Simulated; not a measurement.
# Cu: which structure wins at one pressure, part 3 of 3

Aim: bring Cu in several structures (fcc, bcc, hcp, diamond, sc, beta tin) to one pressure and rank them by enthalpy. The pressure is set by scaling the first phase. Methods of the runs shown: PAW.

DFT PBE; a cell built from a prototype (fcc type), not taken from measurement. Earlier steps stand in the parts before.

## (10) Sc relaxed under pressure, PAW

input.yaml

```yaml
crystal:
  lattice:
    - [2.1476162511, 0.0, 0.0]
    - [0.0, 2.1476162511, 0.0]
    - [0.0, 0.0, 2.1476162511]
  atoms:
    - { symbol: Cu, position: [0.0, 0.0, 0.0] }
kpoints:
  mp_grid: { grid: [18, 18, 18] }
scf:
  occupations: { method: fermi_dirac, width: 0.05 }
hamiltonian:
  xc: pbe
  pseudopotentials: { kind: paw }
output:
  forces: true
  stress: true
  eigenvalues: true
relax:
  f_tol: 0.005
  max_steps: 40
  cell: { p_target: 60.0, stress_tol: 0.03 }
```

Launch:

```console
$ dft run input.yaml --threads 1 --pin off --max-ram 3584MiB --backend cpu --events-out ev --progress --plain --runs-dir out
```

Standard output:

```text
Engine: dft
Pseudopotentials: kind: paw
Pseudopotential: Cu, paw, valence charge 19, recommended cutoff 420 eV (normal)
Functional definition: PBE
  parameter kappa = 0.804
  parameter beta = 0.06672455060314922
  exchange = pbe_x(kappa = kappa, mu = beta*pi^2/3)
  correlation = pbe_c(beta = beta)
Crystal: 1 atoms, lattice volume = 9.905 Å³
Basis set: ecut = 420 eV, 179 PW (Γ), exchange–correlation on 30×30×30 points (8 copies of the dense FFT grid, shifted against one another)
Bands: 14, of which v1, the nominal top of the filled ones, is band 10 counted from 1 (9 counted from 0)
Symmetry: 48 space group operations
Space group: Pm-3m (ITA 221), of the structure as read, at distance tolerance 2.1e-5 Å
k-points: 220 of 5832
Non-local potential: Cu, projectors of the file, l = 0: 3, l = 1: 2, l = 2: 3, l = 3: 1
PAW form: soft (Blöchl's): semilocal exchange-correlation on the pseudo side does not see the compensation charge
PAW one-centre angular grid: Cu, 590 points (default); XC on 64 Gauss nodes
Initial density: superposition of atomic densities (neutral atoms: chi_scale 0, normalization atom), corrected by the library's trained network
Initial wavefunctions: pseudopotential atomic-orbital guess
Functional: x = pbe(κ = 0.804, μ = 0.2195149727645171), c = pbe(β = 0.06672455060314922)
SCF iter   1: F=—  HF=-6623.973549 eV  |F-HF|=—  |Δ(HF+E_count)|=         —  Δρ=7.15e-3  dr2=2.87e-3  ethr=1.77e-3  ⟨swp⟩=5.4  Hψ=15830  notcnv=0
preconditioner: auto → none  [metal: Δε(μ)=0.022 eV  Ē_g=19.893 eV  σ=0.050 eV  W_gap=0.11  n_scr=6 (ndim 8)  ℏωp=39.1 eV  f_vac=0.000  D(μ)=0.31/eV (n_scr^D=0)  sad-step TF]
SCF iter   2: F=—  HF=-6623.973290 eV  |F-HF|=—  |Δ(HF+E_count)|=   2.59e-4  Δρ=1.99e-3  dr2=9.73e-5  ethr=1.51e-5  ⟨swp⟩=2.2  Hψ=6597  notcnv=0  defer=42
SCF iter   3: F=—  HF=-6623.973098 eV  |F-HF|=—  |Δ(HF+E_count)|=   1.92e-4  Δρ=1.36e-3  dr2=1.18e-4  ethr=5.12e-7  ⟨swp⟩=2.0  Hψ=5126  notcnv=0  defer=42
SCF iter   4: F=—  HF=-6623.973070 eV  |F-HF|=—  |Δ(HF+E_count)|=   2.83e-5  Δρ=3.45e-4  dr2=5.23e-6  ethr=5.12e-7  ⟨swp⟩=1.2  Hψ=3114  notcnv=0  defer=42
SCF iter   5: F=—  HF=-6623.973079 eV  |F-HF|=—  |Δ(HF+E_count)|=   8.59e-6  Δρ=1.72e-4  dr2=1.99e-6  ethr=2.75e-8  ⟨swp⟩=2.0  Hψ=4120  notcnv=0  defer=42
SCF iter   6: F=-6623.973078 eV  HF=-6623.973078 eV  |F-HF|=3.44e-8  |Δ(HF+E_count)|=   4.39e-7  Δρ=2.83e-5  dr2=5.42e-8  ethr=5.26e-10  ⟨swp⟩=4.0  Hψ=12820  notcnv=0
SCF 1 converged in 6 iterations: F = -6623.973078 eV  dr2 = 5.42e-8
relax step   1: F+E_penalty+E_count = -6623.97307806 eV  Δ(F+E_penalty+E_count) = +0.000e0 eV  max|allowed force component| = 0.000e0 eV/Å  Δτ_max = 0.0000 Å  P = +81.331 GPa  Ω = 9.905 Å³  (6 SCF iters, dr2 threshold 1.00e-7 eV, accepted)
Crystal: 1 atoms, lattice volume = 10.308 Å³
Basis set: ecut = 420 eV, 203 PW (Γ), exchange–correlation on 30×30×30 points (8 copies of the dense FFT grid, shifted against one another)
Initial density: handed on by an earlier stage of this run
Initial wavefunctions: those handed on with the density
iter 1 solved again at ethr=3.19e-5 eV; its pass at ethr=3.10e-3 eV (dr2=6.06e-3 eV) is discarded
SCF iter   1: F=—  HF=-6624.157519 eV  |F-HF|=—  |Δ(HF+E_count)|=         —  Δρ=9.25e-3  dr2=6.12e-3  ethr=3.19e-5  ⟨swp⟩=1.0  Hψ=20708  notcnv=0
preconditioner: auto → none  [metal: Δε(μ)=0.057 eV  Ē_g=19.411 eV  σ=0.050 eV  W_gap=0.27  n_scr=6 (ndim 8)  ℏωp=38.4 eV  f_vac=0.000  D(μ)=0.32/eV (n_scr^D=0)]
SCF iter   2: F=—  HF=-6624.157383 eV  |F-HF|=—  |Δ(HF+E_count)|=   1.36e-4  Δρ=9.36e-3  dr2=4.06e-3  ethr=3.19e-5  ⟨swp⟩=2.2  Hψ=5480  notcnv=0
SCF iter   3: F=—  HF=-6624.156035 eV  |F-HF|=—  |Δ(HF+E_count)|=   1.35e-3  Δρ=1.13e-3  dr2=9.34e-5  ethr=2.14e-5  ⟨swp⟩=2.1  Hψ=5310  notcnv=0
SCF iter   4: F=—  HF=-6624.156040 eV  |F-HF|=—  |Δ(HF+E_count)|=   5.91e-6  Δρ=6.17e-4  dr2=1.17e-5  ethr=4.92e-7  ⟨swp⟩=2.0  Hψ=4446  notcnv=0
SCF iter   5: F=—  HF=-6624.156059 eV  |F-HF|=—  |Δ(HF+E_count)|=   1.82e-5  Δρ=1.80e-4  dr2=9.25e-7  ethr=6.15e-8  ⟨swp⟩=2.0  Hψ=4445  notcnv=0
SCF iter   6: F=-6624.156059 eV  HF=-6624.156059 eV  |F-HF|=2.63e-9  |Δ(HF+E_count)|=   7.47e-7  Δρ=1.88e-5  dr2=8.31e-9  ethr=5.26e-10  ⟨swp⟩=2.9  Hψ=12189  notcnv=0
SCF 2 converged in 6 iterations: F = -6624.156059 eV  dr2 = 8.31e-9
relax step   2: F+E_penalty+E_count = -6624.15605943 eV  Δ(F+E_penalty+E_count) = -1.830e-1 eV  max|allowed force component| = 0.000e0 eV/Å  Δτ_max = 0.0000 Å  P = +65.212 GPa  Ω = 10.308 Å³  energy of the carried Pulay correction = -4.357e-4 eV  (6 SCF iters, dr2 threshold 1.00e-7 eV, accepted)
Crystal: 1 atoms, lattice volume = 10.445 Å³
iter 1 solved again at ethr=3.81e-6 eV; its pass at ethr=3.10e-3 eV (dr2=7.25e-4 eV) is discarded
SCF iter   1: F=—  HF=-6624.209830 eV  |F-HF|=—  |Δ(HF+E_count)|=         —  Δρ=3.16e-3  dr2=7.18e-4  ethr=3.81e-6  ⟨swp⟩=2.1  Hψ=20203  notcnv=0
preconditioner: auto → none  [metal: Δε(μ)=0.058 eV  Ē_g=19.195 eV  σ=0.050 eV  W_gap=0.26  n_scr=6 (ndim 8)  ℏωp=38.1 eV  f_vac=0.000  D(μ)=0.33/eV (n_scr^D=0)]
SCF iter   2: F=—  HF=-6624.209823 eV  |F-HF|=—  |Δ(HF+E_count)|=   7.00e-6  Δρ=3.20e-3  dr2=4.87e-4  ethr=3.78e-6  ⟨swp⟩=2.2  Hψ=4946  notcnv=0
SCF iter   3: F=—  HF=-6624.209657 eV  |F-HF|=—  |Δ(HF+E_count)|=   1.66e-4  Δρ=3.71e-4  dr2=1.06e-5  ethr=2.56e-6  ⟨swp⟩=2.0  Hψ=4110  notcnv=0
SCF iter   4: F=—  HF=-6624.209662 eV  |F-HF|=—  |Δ(HF+E_count)|=   5.34e-6  Δρ=1.94e-4  dr2=1.12e-6  ethr=5.59e-8  ⟨swp⟩=2.0  Hψ=4272  notcnv=0
SCF iter   5: F=—  HF=-6624.209664 eV  |F-HF|=—  |Δ(HF+E_count)|=   1.88e-6  Δρ=5.92e-5  dr2=1.06e-7  ethr=5.88e-9  ⟨swp⟩=2.0  Hψ=4682  notcnv=0
SCF iter   6: F=-6624.209664 eV  HF=-6624.209664 eV  |F-HF|=2.03e-10  |Δ(HF+E_count)|=   1.04e-7  Δρ=6.52e-6  dr2=1.08e-9  ethr=5.26e-10  ⟨swp⟩=4.3  Hψ=10856  notcnv=0
SCF 3 converged in 6 iterations: F = -6624.209664 eV  dr2 = 1.08e-9
relax step   3: F+E_penalty+E_count = -6624.20966390 eV  Δ(F+E_penalty+E_count) = -5.360e-2 eV  max|allowed force component| = 0.000e0 eV/Å  Δτ_max = 0.0000 Å  P = +60.372 GPa  Ω = 10.445 Å³  energy of the carried Pulay correction = -5.803e-4 eV  (6 SCF iters, dr2 threshold 1.00e-7 eV, accepted)
Crystal: 1 atoms, lattice volume = 10.456 Å³
iter 1 solved again at ethr=2.46e-8 eV; its pass at ethr=3.10e-3 eV (dr2=4.67e-6 eV) is discarded
SCF iter   1: F=—  HF=-6624.213843 eV  |F-HF|=—  |Δ(HF+E_count)|=         —  Δρ=2.52e-4  dr2=4.63e-6  ethr=2.46e-8  ⟨swp⟩=2.1  Hψ=19613  notcnv=0
preconditioner: auto → none  [metal: Δε(μ)=0.055 eV  Ē_g=19.161 eV  σ=0.050 eV  W_gap=0.25  n_scr=6 (ndim 8)  ℏωp=38.1 eV  f_vac=0.000  D(μ)=0.33/eV (n_scr^D=0)]
SCF iter   2: F=—  HF=-6624.213847 eV  |F-HF|=—  |Δ(HF+E_count)|=   4.02e-6  Δρ=2.58e-4  dr2=3.15e-6  ethr=2.44e-8  ⟨swp⟩=2.2  Hψ=4484  notcnv=0
SCF iter   3: F=-6624.213846 eV  HF=-6624.213846 eV  |F-HF|=4.02e-8  |Δ(HF+E_count)|=   1.06e-6  Δρ=2.88e-5  dr2=7.02e-8  ethr=5.26e-10  ⟨swp⟩=3.4  Hψ=12969  notcnv=0
SCF 4 converged in 3 iterations: F = -6624.213846 eV  dr2 = 7.02e-8
relax step   4: F+E_penalty+E_count = -6624.21384575 eV  Δ(F+E_penalty+E_count) = -4.182e-3 eV  max|allowed force component| = 0.000e0 eV/Å  Δτ_max = 0.0000 Å  P = +59.991 GPa  Ω = 10.456 Å³  energy of the carried Pulay correction = -5.919e-4 eV  (3 SCF iters, dr2 threshold 1.00e-7 eV, accepted)
Initial wavefunctions: pseudopotential atomic-orbital guess (no wavefunctions were taken with the density)
iter 1 solved again at ethr=2.33e-8 eV; its pass at ethr=3.10e-3 eV (dr2=4.43e-6 eV) is discarded
SCF iter   1: F=—  HF=-6624.213994 eV  |F-HF|=—  |Δ(HF+E_count)|=         —  Δρ=1.26e-3  dr2=3.82e-6  ethr=2.33e-8  ⟨swp⟩=3.0  Hψ=24394  notcnv=0
preconditioner: auto → none  [metal: Δε(μ)=0.054 eV  Ē_g=19.159 eV  σ=0.050 eV  W_gap=0.25  n_scr=6 (ndim 8)  ℏωp=38.1 eV  f_vac=0.000  D(μ)=0.33/eV (n_scr^D=0)]
SCF iter   2: F=—  HF=-6624.214289 eV  |F-HF|=—  |Δ(HF+E_count)|=   2.95e-4  Δρ=6.32e-4  dr2=9.38e-7  ethr=2.01e-8  ⟨swp⟩=1.0  Hψ=3080  notcnv=0
SCF iter   3: F=—  HF=-6624.214387 eV  |F-HF|=—  |Δ(HF+E_count)|=   9.85e-5  Δρ=4.04e-5  dr2=8.33e-8  ethr=4.94e-9  ⟨swp⟩=1.0  Hψ=3099  notcnv=0
SCF iter   4: F=—  HF=-6624.214387 eV  |F-HF|=—  |Δ(HF+E_count)|=   6.77e-9  Δρ=1.94e-5  dr2=1.78e-8  ethr=4.39e-10  ⟨swp⟩=2.1  Hψ=4330  notcnv=0
SCF iter   5: F=—  HF=-6624.214387 eV  |F-HF|=—  |Δ(HF+E_count)|=   8.14e-9  Δρ=5.82e-6  dr2=1.67e-9  ethr=9.38e-11  ⟨swp⟩=1.5  Hψ=3460  notcnv=0
SCF iter   6: F=—  HF=-6624.214387 eV  |F-HF|=—  |Δ(HF+E_count)|=  3.47e-10  Δρ=6.56e-7  dr2=2.16e-11  ethr=8.76e-12  ⟨swp⟩=2.5  Hψ=4087  notcnv=0
SCF iter   7: F=-6624.214387 eV  HF=-6624.214387 eV  |F-HF|=0.00e0  |Δ(HF+E_count)|=  5.46e-12  Δρ=4.49e-8  dr2=1.13e-13  ethr=1.00e-12  ⟨swp⟩=5.0  Hψ=11159  notcnv=0
SCF 5 converged in 7 iterations: F = -6624.214387 eV  dr2 = 1.13e-13
relax step   5: F+E_penalty+E_count = -6624.21438720 eV  Δ(F+E_penalty+E_count) = -5.414e-4 eV  max|allowed force component| = 0.000e0 eV/Å  Δτ_max = 0.0000 Å  P = +59.969 GPa  Ω = 10.456 Å³  stress off target by 3.06e-2 GPa  SCF on the basis re-selected at this cell (its energy is not comparable with the rows above)  (7 SCF iters)
basis re-selected at this cell: Δ(F+E_penalty+E_count) = -5.414e-4 eV, ΔP = -0.021 GPa vs the last step (what re-selecting the basis moved, of the pressure what is left beyond the Pulay correction that the steps carried, after the strain that the cell walked since its last selection, with what the two solves' SCF thresholds leave and, on support functions, any second-order correction that the steps lacked; it is no measure of the basis error at this ecutwfc). This SCF's stress stands 3.06e-2 GPa from its target on what of the cell is left free (relax.cell.stress_tol is 3.00e-2 GPa) and its largest allowed force component is 0.00e0 eV/Å (relax.f_tol is 5.00e-3 eV/Å): not within both, so this SCF does not close the relaxation
Crystal: 1 atoms, lattice volume = 10.455 Å³
iter 1 solved again at ethr=1.91e-10 eV; its pass at ethr=3.10e-3 eV (dr2=3.62e-8 eV) is discarded
SCF iter   1: F=—  HF=-6624.214048 eV  |F-HF|=—  |Δ(HF+E_count)|=         —  Δρ=2.33e-5  dr2=3.71e-8  ethr=1.91e-10  ⟨swp⟩=2.4  Hψ=19736  notcnv=0
SCF iter   2: F=—  HF=-6624.214052 eV  |F-HF|=—  |Δ(HF+E_count)|=   4.21e-6  Δρ=2.35e-5  dr2=2.68e-8  ethr=1.91e-10  ⟨swp⟩=2.0  Hψ=4909  notcnv=0
SCF iter   3: F=-6624.214052 eV  HF=-6624.214052 eV  |F-HF|=1.52e-10  |Δ(HF+E_count)|=   7.99e-9  Δρ=2.11e-6  dr2=3.43e-10  ethr=1.23e-11  ⟨swp⟩=3.0  Hψ=11480  notcnv=0
SCF 6 converged in 3 iterations: F = -6624.214052 eV  dr2 = 3.43e-10
relax step   6: F+E_penalty+E_count = -6624.21405247 eV  Δ(F+E_penalty+E_count) = +3.347e-4 eV  max|allowed force component| = 0.000e0 eV/Å  Δτ_max = 0.0000 Å  P = +60.000 GPa  Ω = 10.455 Å³  energy of the carried Pulay correction = +8.893e-7 eV  (3 SCF iters, dr2 threshold 2.34e-9 eV, accepted)
iter 1 solved again at ethr=2.23e-9 eV; its pass at ethr=3.10e-3 eV (dr2=4.24e-7 eV) is discarded
SCF iter   1: F=—  HF=-6624.214042 eV  |F-HF|=—  |Δ(HF+E_count)|=         —  Δρ=4.52e-6  dr2=1.34e-9  ethr=2.23e-9  ⟨swp⟩=3.3  Hψ=25324  notcnv=0
SCF iter   2: F=—  HF=-6624.214046 eV  |F-HF|=—  |Δ(HF+E_count)|=   4.22e-6  Δρ=4.57e-6  dr2=6.90e-10  ethr=7.03e-12  ⟨swp⟩=2.9  Hψ=5708  notcnv=0
SCF iter   3: F=—  HF=-6624.214046 eV  |F-HF|=—  |Δ(HF+E_count)|=  2.91e-11  Δρ=1.81e-6  dr2=4.18e-11  ethr=3.63e-12  ⟨swp⟩=2.0  Hψ=3976  notcnv=0
SCF iter   4: F=—  HF=-6624.214046 eV  |F-HF|=—  |Δ(HF+E_count)|=  9.37e-11  Δρ=1.90e-6  dr2=9.83e-11  ethr=1.00e-12  ⟨swp⟩=1.5  Hψ=3593  notcnv=0
SCF iter   5: F=-6624.214046 eV  HF=-6624.214046 eV  |F-HF|=9.09e-13  |Δ(HF+E_count)|=  7.46e-11  Δρ=1.37e-7  dr2=8.33e-13  ethr=1.00e-12  ⟨swp⟩=3.7  Hψ=12791  notcnv=0
SCF 7 converged in 5 iterations: F = -6624.214046 eV  dr2 = 8.33e-13
relax step   7: F+E_penalty+E_count = -6624.21404610 eV  Δ(F+E_penalty+E_count) = +6.372e-6 eV  max|allowed force component| = 0.000e0 eV/Å  Δτ_max = 0.0000 Å  P = +60.002 GPa  Ω = 10.455 Å³  stress off target by 1.61e-3 GPa  SCF on the basis re-selected at this cell (its energy is not comparable with the rows above)  (5 SCF iters)
basis re-selected at this cell: Δ(F+E_penalty+E_count) = +6.372e-6 eV, ΔP = +0.002 GPa vs the last step (what re-selecting the basis moved, of the pressure what is left beyond the Pulay correction that the steps carried, after the strain that the cell walked since its last selection, with what the two solves' SCF thresholds leave and, on support functions, any second-order correction that the steps lacked; it is no measure of the basis error at this ecutwfc). This SCF's stress stands 1.61e-3 GPa from its target on what of the cell is left free (relax.cell.stress_tol is 3.00e-2 GPa) and its largest allowed force component is 0.00e0 eV/Å (relax.f_tol is 5.00e-3 eV/Å): within both
SCF converged after 5 iterations
Free energy (F): -6624.214046 eV
Harris-Foulkes:  -6624.214046 eV  (|F-HF|=9.09e-13)
Internal energy: -6624.211503 eV  (E = F + TS)
E sigma→0 (E₀):  -6624.212775 eV
Entropy (-TS):   -0.002543 eV (-2.543 meV/atom)
Fermi energy:    19.431613 eV
--- Per-component energies (eV) ---
  E_band       = -314.668213
  E_kinetic    = 303.835217
  E_local      = -3946.006461  (includes V_loc(G=0)·N_el)
  E_nonlocal   = 392.160283
  E_hartree    = 1753.213445
  E_xc         = -90.988129
  E_vxc        = -117.534750  (∫ρ·V_xc dr)
  E_paw        = -1663.900350  (= ΣΔE_a)
  E_vpaw       = -453.549634  (= ΣTr[D̂ρ^β])
  E_aug_tail   = 0.000316  (compensation charges beyond the density's cutoff)
  E_ewald      = -3372.525825
  E_smearing   = -0.002543  (= −TS)
  E_closure    = -0.000000  (closes the sum)
  Σ components = -6624.214046   (vs F -6624.214046, Δ=0.00e0)
--- Forces (eV/Å), atoms counted from 1 ---
  atom   1  Cu    -0.00000000     0.00000000    -0.00000000
  max |Σ_I F_I| component: 5.34e-32 eV/Å
--- Stress (GPa, compression-positive) ---
       60.001612       0.000000       0.000000
        0.000000      60.001612      -0.000000
        0.000000      -0.000000      60.001612
  P = ⅓ Tr σ = 60.0016 GPa (600.016 kbar)
--- Band table (eV; the first three rows and the last of 220) ---
  k-point 0: bands = ["-93.4109", "-50.6185", "-50.6185", "-50.6185", "9.2817", "14.2045", "14.2045", "18.0232", "18.0232", "18.0232", "40.1779", "40.1779", "40.1779", "44.1611"]
  k-point 1: bands = ["-93.4097", "-50.6282", "-50.6178", "-50.6178", "9.3854", "14.2191", "14.2522", "17.9832", "17.9832", "18.0264", "38.7025", "40.3160", "40.3160", "44.1845"]
  k-point 2: bands = ["-93.4063", "-50.6559", "-50.6155", "-50.6155", "9.6923", "14.2613", "14.3926", "17.8694", "17.8694", "18.0356", "36.1571", "40.7251", "40.7251", "44.2554"]
  k-point 219: bands = ["-93.2964", "-50.8637", "-50.8637", "-50.8637", "14.5956", "14.5956", "14.5956", "18.9188", "18.9188", "31.7563", "31.7563", "31.7563", "33.5157", "37.3046"]
--- Relaxed structure (5 steps of the walk, 5 accepted, 2 SCFs on fresh bases) ---
  F+E_penalty+E_count = -6624.21404610 eV   max|allowed force component| = 0.000e0 eV/Å   (the final SCF, on the basis selected at the relaxed cell)
  cell:  # Å, volume = 10.4553 Å³
    - [2.1866465755968307, 1.349906365968293e-33, 1.9484994359230238e-34]
    - [1.349906365968293e-33, 2.1866465755968307, 0.0]
    - [-6.194071565932906e-35, 0.0, 2.1866465755968307]
  atoms:
    - { symbol: Cu, position: [0.0, 0.0, 0.0] }
```

Run time: 7.6 s. Hardware: 1 thread of Intel Xeon 6975P-C (Granite Rapids), shared host; peak memory 0.37 GiB.

Relaxation path:

| step | energy from step 1 (eV/cell) | largest force component (eV/Å) | pressure (GPa) | volume (Å³) |
| --- | --- | --- | --- | --- |
| 1 | 0.0000 | 0.0000 | 81.33 | 9.91 |
| 2 | -0.1830 | 0.0000 | 65.21 | 10.31 |
| 3 | -0.2366 | 0.0000 | 60.37 | 10.45 |
| 4 | -0.2408 | 0.0000 | 59.99 | 10.46 |
| 5 | -0.2413 | 0.0000 | 59.97 | 10.46 |
| 6 | -0.2410 | 0.0000 | 60.00 | 10.46 |
| 7 | -0.2410 | 0.0000 | 60.00 | 10.46 |

Step 1 is the start. Steps 5, 7 repeat the geometry before on a plane-wave basis chosen anew for that cell, so the energy can jump there without any move; the table keeps such jumps.

| input's cell | before | after | change |
| --- | --- | --- | --- |
| a (Å) | 2.148 | 2.187 | +1.8 % |
| b (Å) | 2.148 | 2.187 | +1.8 % |
| c (Å) | 2.148 | 2.187 | +1.8 % |
| volume (Å³/atom) | 9.91 | 10.46 | +5.6 % |

Result: pressure 60.00 GPa; no gap.

## (11) Beta tin relaxed under pressure, PAW

input.yaml

```yaml
crystal:
  lattice:
    - [-2.0600119537, 2.0600119537, 1.1330065745]
    - [2.0600119537, -2.0600119537, 1.1330065745]
    - [2.0600119537, 2.0600119537, -1.1330065745]
  atoms:
    - { symbol: Cu, position: [-0.375, -0.125, -0.25] }
    - { symbol: Cu, position: [0.375, 0.125, 0.25] }
kpoints:
  mp_grid: { grid: [19, 19, 19] }
scf:
  occupations: { method: fermi_dirac, width: 0.05 }
hamiltonian:
  xc: pbe
  pseudopotentials: { kind: paw }
output:
  forces: true
  stress: true
  eigenvalues: true
relax:
  f_tol: 0.005
  max_steps: 40
  cell: { p_target: 60.0, stress_tol: 0.03 }
```

Launch:

```console
$ dft run input.yaml --threads 1 --pin off --max-ram 3584MiB --backend cpu --events-out ev --progress --plain --runs-dir out
```

Standard output, cut to the lines that bear on the results:

```text
[...]
Pseudopotentials: kind: paw
Pseudopotential: Cu, paw, valence charge 19, recommended cutoff 420 eV (normal)
Functional definition: PBE
[...]
Crystal: 2 atoms, lattice volume = 19.232 Å³
Basis set: ecut = 420 eV, 383 PW (Γ), exchange–correlation on 48×48×48 points (8 copies of the dense FFT grid, shifted against one another)
Bands: 23, of which v1, the nominal top of the filled ones, is band 19 counted from 1 (18 counted from 0)
[...]
relax step   4: F+E_penalty+E_count = -13248.80285660 eV  Δ(F+E_penalty+E_count) = -2.136e-4 eV  max|allowed force component| = 3.469e-17 eV/Å  Δτ_max = 0.0000 Å  P = +60.001 GPa  Ω = 20.148 Å³  energy of the carried Pulay correction = -9.354e-4 eV  (6 SCF iters, dr2 threshold 2.00e-7 eV, accepted)
[...]
SCF iter   6: F=-13248.803757 eV  HF=-13248.803757 eV  |F-HF|=3.64e-12  |Δ(HF+E_count)|=  1.09e-11  Δρ=4.60e-8  dr2=2.64e-13  ethr=1.00e-12  ⟨swp⟩=5.3  Hψ=56697  notcnv=0
[...]
```

## (12) The output, continued: beta_tin relaxed under pressure, PAW files

Output, continued, cut to the lines that bear on the results:

```text
relax step   5: F+E_penalty+E_count = -13248.80375726 eV  Δ(F+E_penalty+E_count) = -9.007e-4 eV  max|allowed force component| = 3.123e-17 eV/Å  Δτ_max = 0.0000 Å  P = +59.999 GPa  Ω = 20.148 Å³  stress off target by 4.19e-2 GPa  SCF on the basis re-selected at this cell (its energy is not [...]
  F+E_penalty+E_count = -13248.80374160 eV   max|allowed force component| = 6.939e-18 eV/Å   (the final SCF, on the basis selected at the relaxed cell)
  cell:  # Å, volume = 20.1476 Å³
    - [-2.116556202352615, 2.116556202352615, 1.124353411066406]
    - [2.116556202352615, -2.116556202352615, 1.124353411066406]
    - [2.116556202352615, 2.116556202352615, -1.124353411066406]
  atoms:
    - { symbol: Cu, position: [-0.375, -0.125, -0.25] }
    - { symbol: Cu, position: [0.375, 0.125, 0.25] }
```

It took 46 s on 1 thread of Intel Xeon 6975P-C (Granite Rapids), shared host; peak memory 0.56 GiB.

Relaxation path:

| step | energy from step 1 (eV/cell) | largest force component (eV/Å) | pressure (GPa) | volume (Å³) |
| --- | --- | --- | --- | --- |
| 1 | 0.0000 | 0.0000 | 79.19 | 19.23 |
| 2 | -0.3207 | 0.0000 | 64.62 | 19.91 |
| 3 | -0.4216 | 0.0000 | 59.97 | 20.15 |
| 4 | -0.4218 | 0.0000 | 60.00 | 20.15 |
| 5 | -0.4227 | 0.0000 | 60.00 | 20.15 |
| 6 | -0.4227 | 0.0000 | 60.00 | 20.15 |
| 7 | -0.4227 | 0.0000 | 60.00 | 20.15 |

Step 1 is the start. Steps 5, 7 repeat the geometry before on a plane-wave basis chosen anew for that cell, so the energy can jump there without any move; the table keeps such jumps.

| input's cell | before | after | change |
| --- | --- | --- | --- |
| a (Å) | 3.126 | 3.197 | +2.3 % |
| b (Å) | 3.126 | 3.197 | +2.3 % |
| c (Å) | 3.126 | 3.197 | +2.3 % |
| α (°) | 97.55 | 97.10 | -0.45° |
| β (°) | 97.55 | 97.10 | -0.45° |
| γ (°) | 137.50 | 138.82 | +1.33° |
| volume (Å³/atom) | 9.62 | 10.07 | +4.8 % |

Result: pressure 60.00 GPa; no gap.

## (13) Side by side

Enthalpy per atom, H = F + pV at p = 60 GPa, from each method's lowest phase:

| method | start | space group, start → end | volume (Å³/atom) | pressure (GPa) | enthalpy (meV/atom) |
| --- | --- | --- | --- | --- | --- |
| PAW | fcc | Fm-3m → Fm-3m | 9.441 | 60.0 | 0.0 |
| PAW | bcc | Im-3m → Im-3m | 9.457 | 60.0 | 48.7 |
| PAW | hcp | P6_3/mmc → P6_3/mmc | 9.442 | 60.0 | 12.6 |
| PAW | diamond | Fd-3m → Fd-3m | 12.793 | 60.0 | 2724.8 |
| PAW | sc | Pm-3m → Pm-3m | 10.455 | 60.0 | 969.2 |
| PAW | beta tin | I4_1/amd → I4_1/amd | 10.074 | 60.0 | 638.5 |

## (14) Results

The summary covers parts 1 to 3.

```
    quantity                         value
    pressure                        60 GPa
lowest (PAW)  fcc, 12.6 meV/atom under hcp
```

In words: By PAW the order is fcc < hcp < bcc < beta tin < sc < diamond. Only these structures were tried, with electrons smeared by 0.05 eV and without vibrations, so the true ground state may be another. The k meshes differ between phases and weren't tested, which can move differences by some meV.
